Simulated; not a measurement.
# B2W: the cost of one run

Computed with an electronic-structure code (DFT PBEsol, scalar-relativistic, plane waves, PAW, unless a step's input says otherwise).

### 1 The starting structure

It takes space group P6_3/mmc (No. 194, hexagonal). The conventional cell has a = 2.983 Å, b = 2.983 Å, c = 13.879 Å, α = 90.00°, β = 90.00°, γ = 120.00°. B (site symmetry 3m) is surrounded by 3 B at 1.85 Å and 4 W at 2.25 to 2.33 Å. Around B (site symmetry -6m2) lie 3 B at 1.72 Å and 6 W at 2.32 Å. Around W (site symmetry 3m) lie 10 B at 2.25 to 2.33 Å.

As a file:

```cif
data_structure
_symmetry_space_group_name_H-M 'P6_3/mmc'
_symmetry_Int_Tables_number 194
_cell_length_a 2.9831
_cell_length_b 2.9831
_cell_length_c 13.8790
_cell_angle_alpha 90.000
_cell_angle_beta 90.000
_cell_angle_gamma 120.000
_cell_volume 106.96
loop_
_atom_site_label
_atom_site_type_symbol
_atom_site_symmetry_multiplicity
_atom_site_Wyckoff_symbol
_atom_site_fract_x
_atom_site_fract_y
_atom_site_fract_z
_atom_site_occupancy
B1 B 4 f 0.33333 0.66667 0.97570 1
B2 B 2 d 0.33333 0.66667 0.75000 1
B3 B 2 b 0.00000 0.00000 0.25000 1
W1 W 4 f 0.33333 0.66667 0.13759 1
```

Source of the structure: the Crystallography Open Database.

(A quick probe on a coarse mesh, which set the mesh and smearing, is not shown.)

### 3 A loose first relaxation

input.yaml

```yaml
crystal:
  lattice:
    - [2.9831, 0.0, 0.0]
    - [-1.49155, 2.583440382, 0.0]
    - [0.0, 0.0, 13.879]
  atoms:
    - { symbol: B, position: [0.3333333333, 0.6666666667, 0.9757] }
    - { symbol: B, position: [0.6666666667, 0.3333333333, 0.4757] }
    - { symbol: B, position: [0.3333333333, 0.6666666667, 0.5243] }
    - { symbol: B, position: [0.6666666667, 0.3333333333, 0.0243] }
    - { symbol: B, position: [0.3333333333, 0.6666666667, 0.75] }
    - { symbol: B, position: [0.6666666667, 0.3333333333, 0.25] }
    - { symbol: B, position: [0.0, 0.0, 0.25] }
    - { symbol: B, position: [0.0, 0.0, 0.75] }
    - { symbol: W, position: [0.3333333333, 0.6666666667, 0.13759] }
    - { symbol: W, position: [0.6666666667, 0.3333333333, 0.63759] }
    - { symbol: W, position: [0.3333333333, 0.6666666667, 0.36241] }
    - { symbol: W, position: [0.6666666667, 0.3333333333, 0.86241] }
basis:
  ecutwfc: 420
kpoints:
  mp_grid: { grid: [6, 6, 2] }
hamiltonian:
  xc: pbesol
scf:
  occupations: { method: gaussian, width: 0.1 }
output:
  forces: true
  stress: true
  eigenvalues: true
relax:
  adjacent_minimum: "off"
  f_tol: 0.05
  max_steps: 80
  cell: { stress_tol: 0.5 }
```

Run with:

```sh
> dft run input.yaml --threads 4 --pin off --max-ram 12288MiB --backend cpu --events-out ev --progress --plain --runs-dir out
```

Q: Estimate wall time and peak memory on 4 threads of Arm Neoverse V1, shared host.

About 9 s, with a peak of 0.48 GiB.
